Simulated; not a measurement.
# MgPdC4N4: what a guessed cell relaxes into, part 3 of 4

The task: take a trial cell of MgPdC4N4 to zero force and stress.

DFT PBE, scalar-relativistic, plane waves, PAW.

## Step 4: Full relaxation

The end of the coarse run is made exact in the group found at a tolerance of 0.06 Å and reduced to its primitive cell.

Input file input.yaml:

```yaml
crystal:
  lattice:
    - [3.7763238574, -4.093493417, 0.0]
    - [3.7763238574, 4.093493417, 0.0]
    - [0.0, 0.0, 7.5165090483]
  atoms:
    - { symbol: Mg, position: [0.0, 0.0, 0.0] }
    - { symbol: Pd, position: [0.5, 0.5, 0.5] }
    - { symbol: C, position: [0.7933583313, 0.7933583313, 0.7936208064] }
    - { symbol: C, position: [0.2066416687, 0.2066416687, 0.2063791936] }
    - { symbol: C, position: [0.7933583313, 0.7933583313, 0.2063791936] }
    - { symbol: C, position: [0.2066416687, 0.2066416687, 0.7936208064] }
    - { symbol: "N", position: [0.6836295681, 0.6836295681, 0.6845712447] }
    - { symbol: "N", position: [0.3163704319, 0.3163704319, 0.3154287553] }
    - { symbol: "N", position: [0.6836295681, 0.6836295681, 0.3154287553] }
    - { symbol: "N", position: [0.3163704319, 0.3163704319, 0.6845712447] }
basis:
  ecutwfc: 420
kpoints:
  mp_grid: { grid: [4, 4, 4] }
hamiltonian:
  xc: pbe
scf:
  occupations: { method: gaussian, width: 0.02 }
output:
  forces: true
  stress: true
  eigenvalues: true
relax:
  adjacent_minimum: "off"
  f_tol: 0.01
  max_steps: 80
  cell: { stress_tol: 0.05 }
```

Run with:

```console
$ dft run input.yaml --threads 1 --pin off --max-ram 2560MiB --backend cpu --events-out ev --progress --plain --runs-dir out
```

Output:

```text
Warning: RAYON_NUM_THREADS=1 ignored (pool sized by the plan → 1); use --threads N
Engine: dft, x86_64-unknown-linux-gnu
Pseudopotentials: kind: paw
Pseudopotential: Mg, paw, valence charge 10, recommended cutoff 420 eV (normal), Mg.paw
Pseudopotential: Pd, paw, valence charge 18, recommended cutoff 420 eV (normal), Pd.paw
Pseudopotential: C, paw, valence charge 4, recommended cutoff 420 eV (normal), C.paw
Pseudopotential: N, paw, valence charge 5, recommended cutoff 420 eV (normal), N.paw
Functional definition: PBE
  parameter kappa = 0.804
  parameter beta = 0.06672455060314922
  exchange = pbe_x(kappa = kappa, mu = beta*pi^2/3)
  correlation = pbe_c(beta = beta)
Crystal: 10 atoms, lattice volume = 232.386 Å³
Basis set: ecut = 420 eV, 4581 PW (Γ), exchange–correlation on 80×80×108 points (8 copies of the dense FFT grid, shifted against one another)
Bands: 42, of which v1, the nominal top of the filled ones, is band 32 counted from 1 (31 counted from 0)
Symmetry: 8 space group operations
Space group: Cmmm (ITA 65), of the structure as read, at distance tolerance 6.1e-5 Å
k-points: 21 of 64
Non-local potential: Mg, projectors of the file, l = 0: 3, l = 1: 2, l = 2: 1
Non-local potential: Pd, projectors of the file, l = 0: 2, l = 1: 2, l = 2: 2, l = 3: 1
Non-local potential: C, projectors of the file, l = 0: 2, l = 1: 2, l = 2: 1
Non-local potential: N, projectors of the file, l = 0: 2, l = 1: 2, l = 2: 1
PAW form: soft (Blöchl's): semilocal exchange-correlation on the pseudo side does not see the compensation charge
PAW one-centre angular grid: Mg, 110 points (default); XC on 64 Gauss nodes
PAW one-centre angular grid: Pd, 590 points (default); XC on 64 Gauss nodes
PAW one-centre angular grid: C, 110 points (default); XC on 64 Gauss nodes
PAW one-centre angular grid: N, 110 points (default); XC on 64 Gauss nodes
Initial density: superposition of atomic densities (neutral atoms: chi_scale 0, normalization atom), corrected by the library's trained network
Initial wavefunctions: pseudopotential atomic-orbital guess
Functional: x = pbe(κ = 0.804, μ = 0.2195149727645171), c = pbe(β = 0.06672455060314922)
SCF iter   1: F=—  HF=-11433.127749 eV  |F-HF|=—  |Δ(HF+E_count)|=         —  Δρ=5.73e-3  dr2=1.18e-1  ethr=1.77e-3  ⟨swp⟩=6.0  Hψ=3803  notcnv=0
preconditioner: auto → Resta (q_TF=auto, 2.201 Å⁻¹)  ε∞=3.4  [insulator: Δε(μ)=3.522 eV  Ē_g=10.876 eV  σ=0.020 eV  W_gap=1.00  n_scr=36 (ndim 8)  ℏωp=16.9 eV  f_vac=0.365  D(μ)=0.00/eV (n_scr^D=0)  ε∞_Penn≈3.4]
SCF iter   2: F=—  HF=-11433.128489 eV  |F-HF|=—  |Δ(HF+E_count)|=   7.39e-4  Δρ=3.32e-3  dr2=2.51e-2  ethr=1.85e-4  ⟨swp⟩=4.0  Hψ=1705  notcnv=0  defer=90
SCF iter   3: F=—  HF=-11433.127897 eV  |F-HF|=—  |Δ(HF+E_count)|=   5.92e-4  Δρ=1.34e-3  dr2=5.22e-3  ethr=3.92e-5  ⟨swp⟩=2.5  Hψ=1354  notcnv=0  defer=90
SCF iter   4: F=—  HF=-11433.130297 eV  |F-HF|=—  |Δ(HF+E_count)|=   2.40e-3  Δρ=5.99e-4  dr2=1.12e-3  ethr=8.16e-6  ⟨swp⟩=2.0  Hψ=1285  notcnv=0  defer=90
SCF iter   5: F=—  HF=-11433.130362 eV  |F-HF|=—  |Δ(HF+E_count)|=   6.58e-5  Δρ=2.09e-4  dr2=2.06e-4  ethr=1.75e-6  ⟨swp⟩=2.0  Hψ=1358  notcnv=0  defer=90
SCF iter   6: F=—  HF=-11433.130411 eV  |F-HF|=—  |Δ(HF+E_count)|=   4.90e-5  Δρ=6.20e-5  dr2=2.05e-5  ethr=3.22e-7  ⟨swp⟩=2.0  Hψ=1201  notcnv=0  defer=90
SCF iter   7: F=—  HF=-11433.130398 eV  |F-HF|=—  |Δ(HF+E_count)|=   1.31e-5  Δρ=1.46e-5  dr2=8.81e-7  ethr=3.20e-8  ⟨swp⟩=2.0  Hψ=1182  notcnv=0  defer=90
SCF iter   8: F=-11433.130399 eV  HF=-11433.130399 eV  |F-HF|=1.08e-8  |Δ(HF+E_count)|=   3.88e-7  Δρ=3.55e-6  dr2=5.18e-8  ethr=1.56e-10  ⟨swp⟩=9.5  Hψ=4504  notcnv=0
SCF 1 converged in 8 iterations: F = -11433.130399 eV  dr2 = 5.18e-8
relax step   1: F+E_penalty+E_count = -11433.13039872 eV  Δ(F+E_penalty+E_count) = +0.000e0 eV  max|allowed force component| = 2.803e-2 eV/Å  Δτ_max = 0.0000 Å  P = +0.204 GPa  Ω = 232.386 Å³  (8 SCF iters, dr2 threshold 1.00e-7 eV, accepted)
Crystal: 10 atoms, lattice volume = 232.985 Å³
Basis set: ecut = 420 eV, 4597 PW (Γ), exchange–correlation on 80×80×108 points (8 copies of the dense FFT grid, shifted against one another)
Initial density: handed on by an earlier stage of this run
Initial wavefunctions: those handed on with the density
iter 1 solved again at ethr=4.03e-6 eV; its pass at ethr=3.10e-3 eV (dr2=2.58e-3 eV) is discarded
SCF iter   1: F=—  HF=-11433.131084 eV  |F-HF|=—  |Δ(HF+E_count)|=         —  Δρ=9.45e-4  dr2=2.14e-3  ethr=4.03e-6  ⟨swp⟩=2.0  Hψ=3673  notcnv=0
preconditioner: auto → Resta (q_TF=auto, 2.200 Å⁻¹)  ε∞=3.4  [insulator: Δε(μ)=3.453 eV  Ē_g=10.842 eV  σ=0.020 eV  W_gap=1.00  n_scr=36 (ndim 8)  ℏωp=16.9 eV  f_vac=0.372  D(μ)=0.00/eV (n_scr^D=0)  ε∞_Penn≈3.4]
SCF iter   2: F=—  HF=-11433.130789 eV  |F-HF|=—  |Δ(HF+E_count)|=   2.96e-4  Δρ=5.23e-4  dr2=5.79e-4  ethr=3.35e-6  ⟨swp⟩=2.0  Hψ=1356  notcnv=0
SCF iter   3: F=—  HF=-11433.130694 eV  |F-HF|=—  |Δ(HF+E_count)|=   9.50e-5  Δρ=2.48e-4  dr2=8.73e-5  ethr=9.05e-7  ⟨swp⟩=2.4  Hψ=1258  notcnv=0
SCF iter   4: F=—  HF=-11433.130650 eV  |F-HF|=—  |Δ(HF+E_count)|=   4.43e-5  Δρ=3.60e-5  dr2=4.24e-6  ethr=1.36e-7  ⟨swp⟩=2.1  Hψ=1184  notcnv=0
SCF iter   5: F=—  HF=-11433.130649 eV  |F-HF|=—  |Δ(HF+E_count)|=   7.01e-7  Δρ=2.30e-5  dr2=1.50e-6  ethr=6.63e-9  ⟨swp⟩=2.1  Hψ=1369  notcnv=0
SCF iter   6: F=-11433.130649 eV  HF=-11433.130649 eV  |F-HF|=2.27e-8  |Δ(HF+E_count)|=   3.14e-7  Δρ=5.09e-6  dr2=9.15e-8  ethr=4.25e-10  ⟨swp⟩=3.9  Hψ=3761  notcnv=0
SCF 2 converged in 6 iterations: F = -11433.130649 eV  dr2 = 9.15e-8
relax step   2: F+E_penalty+E_count = -11433.13064861 eV  Δ(F+E_penalty+E_count) = -2.499e-4 eV  max|allowed force component| = 1.410e-2 eV/Å  Δτ_max = 0.0036 Å  P = +0.047 GPa  Ω = 232.985 Å³  energy of the carried Pulay correction = -9.585e-4 eV  (6 SCF iters, dr2 threshold 2.72e-7 eV, accepted)
Crystal: 10 atoms, lattice volume = 233.090 Å³
Basis set: ecut = 420 eV, 4589 PW (Γ), exchange–correlation on 80×80×108 points (8 copies of the dense FFT grid, shifted against one another)
iter 1 solved again at ethr=3.55e-7 eV; its pass at ethr=3.10e-3 eV (dr2=2.27e-4 eV) is discarded
SCF iter   1: F=—  HF=-11433.130654 eV  |F-HF|=—  |Δ(HF+E_count)|=         —  Δρ=2.97e-4  dr2=1.77e-4  ethr=3.55e-7  ⟨swp⟩=2.9  Hψ=3654  notcnv=0
preconditioner: auto → Resta (q_TF=auto, 2.200 Å⁻¹)  ε∞=3.4  [insulator: Δε(μ)=3.446 eV  Ē_g=10.837 eV  σ=0.020 eV  W_gap=1.00  n_scr=36 (ndim 8)  ℏωp=16.9 eV  f_vac=0.371  D(μ)=0.00/eV (n_scr^D=0)  ε∞_Penn≈3.4]
SCF iter   2: F=—  HF=-11433.130637 eV  |F-HF|=—  |Δ(HF+E_count)|=   1.73e-5  Δρ=1.61e-4  dr2=4.75e-5  ethr=2.77e-7  ⟨swp⟩=2.0  Hψ=1350  notcnv=0
SCF iter   3: F=—  HF=-11433.130614 eV  |F-HF|=—  |Δ(HF+E_count)|=   2.32e-5  Δρ=8.00e-5  dr2=8.43e-6  ethr=7.42e-8  ⟨swp⟩=2.6  Hψ=1336  notcnv=0
SCF iter   4: F=—  HF=-11433.130602 eV  |F-HF|=—  |Δ(HF+E_count)|=   1.19e-5  Δρ=1.98e-5  dr2=7.28e-7  ethr=1.32e-8  ⟨swp⟩=2.0  Hψ=1112  notcnv=0
SCF iter   5: F=—  HF=-11433.130602 eV  |F-HF|=—  |Δ(HF+E_count)|=   9.21e-8  Δρ=4.05e-6  dr2=5.26e-8  ethr=1.14e-9  ⟨swp⟩=2.0  Hψ=1220  notcnv=0
SCF iter   6: F=-11433.130602 eV  HF=-11433.130602 eV  |F-HF|=9.58e-9  |Δ(HF+E_count)|=   2.69e-9  Δρ=2.16e-6  dr2=1.46e-8  ethr=2.88e-11  ⟨swp⟩=5.9  Hψ=3428  notcnv=0
SCF 3 converged in 6 iterations: F = -11433.130602 eV  dr2 = 1.46e-8
relax step   3: F+E_penalty+E_count = -11433.13060180 eV  Δ(F+E_penalty+E_count) = +4.681e-5 eV  max|allowed force component| = 5.249e-3 eV/Å  Δτ_max = 0.0013 Å  P = -0.005 GPa  Ω = 233.090 Å³  energy of the carried Pulay correction = -1.127e-3 eV  (6 SCF iters, dr2 threshold 1.85e-8 eV, accepted)
Crystal: 10 atoms, lattice volume = 233.003 Å³
Basis set: ecut = 420 eV, 4593 PW (Γ), exchange–correlation on 80×80×108 points (8 copies of the dense FFT grid, shifted against one another)
iter 1 solved again at ethr=2.78e-8 eV; its pass at ethr=3.10e-3 eV (dr2=1.78e-5 eV) is discarded
SCF iter   1: F=—  HF=-11433.130788 eV  |F-HF|=—  |Δ(HF+E_count)|=         —  Δρ=1.05e-4  dr2=1.30e-5  ethr=2.78e-8  ⟨swp⟩=3.0  Hψ=3764  notcnv=0
preconditioner: auto → Resta (q_TF=auto, 2.200 Å⁻¹)  ε∞=3.4  [insulator: Δε(μ)=3.445 eV  Ē_g=10.836 eV  σ=0.020 eV  W_gap=1.00  n_scr=36 (ndim 8)  ℏωp=16.9 eV  f_vac=0.371  D(μ)=0.00/eV (n_scr^D=0)  ε∞_Penn≈3.4]
SCF iter   2: F=—  HF=-11433.130771 eV  |F-HF|=—  |Δ(HF+E_count)|=   1.77e-5  Δρ=5.26e-5  dr2=2.98e-6  ethr=2.04e-8  ⟨swp⟩=2.0  Hψ=1300  notcnv=0
SCF iter   3: F=—  HF=-11433.130767 eV  |F-HF|=—  |Δ(HF+E_count)|=   3.44e-6  Δρ=2.48e-5  dr2=8.35e-7  ethr=4.65e-9  ⟨swp⟩=2.0  Hψ=1439  notcnv=0
SCF iter   4: F=—  HF=-11433.130767 eV  |F-HF|=—  |Δ(HF+E_count)|=   8.53e-9  Δρ=3.79e-6  dr2=4.34e-8  ethr=1.30e-9  ⟨swp⟩=2.3  Hψ=1372  notcnv=0
SCF iter   5: F=—  HF=-11433.130767 eV  |F-HF|=—  |Δ(HF+E_count)|=   1.15e-8  Δρ=3.37e-6  dr2=3.55e-8  ethr=6.78e-11  ⟨swp⟩=2.0  Hψ=1378  notcnv=0
SCF iter   6: F=—  HF=-11433.130767 eV  |F-HF|=—  |Δ(HF+E_count)|=   4.27e-9  Δρ=8.09e-7  dr2=2.33e-9  ethr=5.54e-11  ⟨swp⟩=2.4  Hψ=1250  notcnv=0
SCF iter   7: F=—  HF=-11433.130767 eV  |F-HF|=—  |Δ(HF+E_count)|=  6.00e-10  Δρ=1.78e-7  dr2=1.10e-10  ethr=3.64e-12  ⟨swp⟩=2.1  Hψ=1221  notcnv=0
SCF iter   8: F=-11433.130767 eV  HF=-11433.130767 eV  |F-HF|=3.64e-12  |Δ(HF+E_count)|=  3.46e-11  Δρ=4.39e-8  dr2=6.36e-12  ethr=1.00e-12  ⟨swp⟩=4.0  Hψ=2807  notcnv=0
SCF 4 converged in 8 iterations: F = -11433.130767 eV  dr2 = 6.36e-12
relax step   4: F+E_penalty+E_count = -11433.13076718 eV  Δ(F+E_penalty+E_count) = -1.654e-4 eV  max|allowed force component| = 3.936e-3 eV/Å  Δτ_max = 0.0007 Å  P = -0.010 GPa  Ω = 233.003 Å³  energy of the carried Pulay correction = -9.872e-4 eV  (8 SCF iters, accepted)
Initial wavefunctions: pseudopotential atomic-orbital guess (no wavefunctions were taken with the density)
iter 1 solved again at ethr=1.55e-7 eV; its pass at ethr=3.10e-3 eV (dr2=9.95e-5 eV) is discarded
SCF iter   1: F=—  HF=-11433.131519 eV  |F-HF|=—  |Δ(HF+E_count)|=         —  Δρ=3.09e-5  dr2=1.06e-7  ethr=1.55e-7  ⟨swp⟩=3.3  Hψ=6270  notcnv=0
SCF iter   2: F=—  HF=-11433.131662 eV  |F-HF|=—  |Δ(HF+E_count)|=   1.43e-4  Δρ=1.57e-5  dr2=3.10e-8  ethr=1.66e-10  ⟨swp⟩=3.0  Hψ=1827  notcnv=0
SCF iter   3: F=—  HF=-11433.131717 eV  |F-HF|=—  |Δ(HF+E_count)|=   5.46e-5  Δρ=3.74e-6  dr2=1.91e-8  ethr=4.84e-11  ⟨swp⟩=2.0  Hψ=1386  notcnv=0
SCF iter   4: F=—  HF=-11433.131718 eV  |F-HF|=—  |Δ(HF+E_count)|=   1.38e-6  Δρ=4.42e-7  dr2=1.21e-10  ethr=2.98e-11  ⟨swp⟩=2.0  Hψ=1300  notcnv=0
SCF iter   5: F=-11433.131718 eV  HF=-11433.131718 eV  |F-HF|=1.11e-10  |Δ(HF+E_count)|=   1.43e-8  Δρ=1.59e-7  dr2=3.58e-11  ethr=1.00e-12  ⟨swp⟩=5.1  Hψ=2912  notcnv=0
SCF 5 converged in 5 iterations: F = -11433.131718 eV  dr2 = 3.58e-11
relax step   5: F+E_penalty+E_count = -11433.13171812 eV  Δ(F+E_penalty+E_count) = -9.509e-4 eV  max|allowed force component| = 3.897e-3 eV/Å  Δτ_max = 0.0000 Å  P = -0.004 GPa  Ω = 233.003 Å³  stress off target by 1.41e-2 GPa  SCF on the basis re-selected at this cell (its energy is not comparable with the rows above)  (5 SCF iters)
basis re-selected at this cell: Δ(F+E_penalty+E_count) = -9.509e-4 eV, ΔP = +0.006 GPa vs the last step (what re-selecting the basis moved, of the pressure what is left beyond the Pulay correction that the steps carried, after the strain that the cell walked since its last selection, with what the two solves' SCF thresholds leave and, on support functions, any second-order correction that the steps lacked; it is no measure of the basis error at this ecutwfc). This SCF's stress stands 1.41e-2 GPa from its target on what of the cell is left free (relax.cell.stress_tol is 5.00e-2 GPa) and its largest allowed force component is 3.90e-3 eV/Å (relax.f_tol is 1.00e-2 eV/Å): within both
SCF converged after 5 iterations
Free energy (F): -11433.131718 eV
Harris-Foulkes:  -11433.131718 eV  (|F-HF|=1.11e-10)
Internal energy: -11433.131718 eV  (E = F + TS)
E sigma→0 (E₀):  -11433.131718 eV
Fermi energy:    0.669699 eV
--- Per-component energies (eV) ---
  E_band       = -1159.662943
  E_kinetic    = 1439.241538
  E_local      = -9012.478131  (includes V_loc(G=0)·N_el)
  E_nonlocal   = 613.367874
  E_hartree    = 3514.816157
  E_xc         = -615.421331
  E_vxc        = -771.516744  (∫ρ·V_xc dr)
  E_paw        = -4947.241307  (= ΣΔE_a)
  E_vpaw       = -457.910277  (= ΣTr[D̂ρ^β])
  E_aug_tail   = 0.000658  (compensation charges beyond the density's cutoff)
  E_ewald      = -2425.417176
  E_smearing   = -0.000000  (= −TS)
  E_closure    = 0.000000  (closes the sum)
  Σ components = -11433.131718   (vs F -11433.131718, Δ=0.00e0)
--- Forces (eV/Å), atoms counted from 1 ---
  atom   1  Mg     0.00000000     0.00000000     0.00000000
  atom   2  Pd     0.00000000    -0.00000000     0.00000000
  atom   3  C      0.00389684    -0.00000000    -0.00122433
  atom   4  C     -0.00389684     0.00000000     0.00122433
  atom   5  C      0.00389684    -0.00000000     0.00122433
  atom   6  C     -0.00389684     0.00000000    -0.00122433
  atom   7  N     -0.00316754     0.00000000     0.00265589
  atom   8  N      0.00316754    -0.00000000    -0.00265589
  atom   9  N     -0.00316754     0.00000000    -0.00265589
  atom  10  N      0.00316754    -0.00000000     0.00265589
  max |Σ_I F_I| component: 1.73e-18 eV/Å
--- Stress (GPa, compression-positive) ---
        0.000479       0.000000      -0.000000
        0.000000       0.001481       0.000000
       -0.000000       0.000000      -0.014088
  P = ⅓ Tr σ = -0.0040 GPa (-0.040 kbar)
--- Band table (eV; the first three rows and the last of 21) ---
  k-point 0: bands = ["-84.6246", "-74.5451", "-50.6997", "-50.6979", "-49.5778", "-41.4402", "-41.2295", "-41.2294", "-17.3538", "-17.1537", "-17.1358", "-17.1231", "-8.4109", "-8.1931", "-6.4395", "-6.4369", "-5.0190", "-4.9262", "-4.1035", "-3.8422", "-3.3727", "-3.2307", "-3.2068", "-3.1903", "-3.0600", "-3.0135", "-2.5395", "-2.4467", "-1.7364", "-1.4228", "-1.3083", "-1.1813", "2.6193", "2.9752", "4.1039", "4.7290", "4.9845", "5.1179", "5.2020", "5.5630", "5.5777", "6.3176"]
  k-point 1: bands = ["-84.6246", "-74.5451", "-50.6996", "-50.6979", "-49.5778", "-41.4402", "-41.2295", "-41.2294", "-17.3465", "-17.1617", "-17.1358", "-17.1231", "-8.3651", "-8.2143", "-6.6017", "-6.3554", "-4.9560", "-4.7375", "-4.0831", "-3.8575", "-3.4824", "-3.3450", "-3.3301", "-3.2739", "-3.2016", "-3.0452", "-2.5625", "-2.1315", "-1.5888", "-1.3882", "-1.3382", "-1.1665", "2.5749", "3.1930", "3.9681", "4.5326", "4.6246", "5.2012", "5.4187", "5.6430", "5.6816", "6.3659"]
  k-point 2: bands = ["-84.6246", "-74.5451", "-50.6996", "-50.6979", "-49.5778", "-41.4402", "-41.2295", "-41.2294", "-17.3385", "-17.1705", "-17.1358", "-17.1230", "-8.3146", "-8.2345", "-6.7468", "-6.2690", "-4.9252", "-4.4946", "-4.0611", "-3.8714", "-3.7166", "-3.5363", "-3.3184", "-3.3181", "-3.2820", "-3.0300", "-2.5883", "-1.9232", "-1.4699", "-1.3680", "-1.3546", "-1.1440", "2.5301", "3.7370", "3.8152", "3.8460", "4.5367", "5.2684", "5.7302", "5.7688", "5.8396", "6.1787"]
  k-point 20: bands = ["-84.6246", "-74.5451", "-50.6996", "-50.6979", "-49.5778", "-41.4402", "-41.2295", "-41.2294", "-17.3168", "-17.1541", "-17.1498", "-17.1425", "-8.3190", "-8.2377", "-6.7547", "-6.2875", "-4.9310", "-4.3426", "-4.1642", "-3.8457", "-3.8067", "-3.7464", "-3.4672", "-3.3112", "-3.0321", "-2.9807", "-2.5720", "-2.0098", "-1.5014", "-1.4341", "-1.2510", "-1.0558", "2.4970", "3.3985", "4.0127", "4.0676", "5.1569", "5.3277", "5.6934", "5.8286", "5.9525", "6.1172"]
--- Relaxed structure (4 steps of the walk, 4 accepted, 1 SCFs on fresh bases) ---
  F+E_penalty+E_count = -11433.13171812 eV   max|allowed force component| = 3.897e-3 eV/Å   (the final SCF, on the basis selected at the relaxed cell)
  cell:  # Å, volume = 233.0027 Å³
    - [3.7888031947557885, -4.087592114935503, 1.4693780675811686e-19]
    - [3.7888031947557885, 4.087592114935503, -1.4693780675811523e-19]
    - [1.61879878507074e-33, -2.698085086561974e-19, 7.52248463368188]
  atoms:
    - { symbol: Mg, position: [5.7421037677206976e-21, 5.742103767720699e-21, 4.056828230393924e-21] }
    - { symbol: Pd, position: [0.5, 0.5, 0.5] }
    - { symbol: C, position: [0.7929676773567113, 0.7929676773567113, 0.7930979422694764] }
    - { symbol: C, position: [0.20703232264328886, 0.20703232264328886, 0.20690205773052361] }
    - { symbol: C, position: [0.7929676773567113, 0.7929676773567113, 0.20690205773052361] }
    - { symbol: C, position: [0.20703232264328886, 0.20703232264328886, 0.7930979422694764] }
    - { symbol: N, position: [0.6832079036671763, 0.6832079036671763, 0.6844913860276288] }
    - { symbol: N, position: [0.3167920963328237, 0.3167920963328237, 0.3155086139723711] }
    - { symbol: N, position: [0.6832079036671763, 0.6832079036671763, 0.3155086139723711] }
    - { symbol: N, position: [0.3167920963328237, 0.3167920963328237, 0.6844913860276288] }
```

Wall time 19 s (1 thread of AMD EPYC 9R45 (Zen 5), shared host); peak memory 0.58 GiB.

Step by step:

```csv
step,E - E(step 1) (eV/cell),largest force component (eV/Å),pressure (GPa),volume (Å³)
1,0.0000,0.0280,0.20,232.39
2,-0.0003,0.0141,0.05,232.98
3,-0.0002,0.0052,-0.01,233.09
4,-0.0004,0.0039,-0.01,233.00
5,-0.0013,0.0039,0.00,233.00
```

Step 1 is the start. Step 5 repeats the geometry before it on a plane-wave basis chosen anew for that cell, so its energy need not be comparable with the rows above.

Lengths and angles in the start's conventional setting:

|  | before | after | change |
| --- | --- | --- | --- |
| a (Å) | 7.553 | 7.578 | +0.3 % |
| b (Å) | 8.187 | 8.175 | -0.1 % |
| c (Å) | 7.517 | 7.522 | +0.1 % |
| volume (Å³/atom) | 23.24 | 23.30 | +0.3 % |
| shortest distance (Å) | 1.166 | 1.166 | 0.0 % |
| space group (0.01 Å) | Cmmm | Cmmm | same |

Forces and stress were held to the start's 8 operations: a distortion of lower symmetry was not tested.

(Continued in part 4 of 4.)
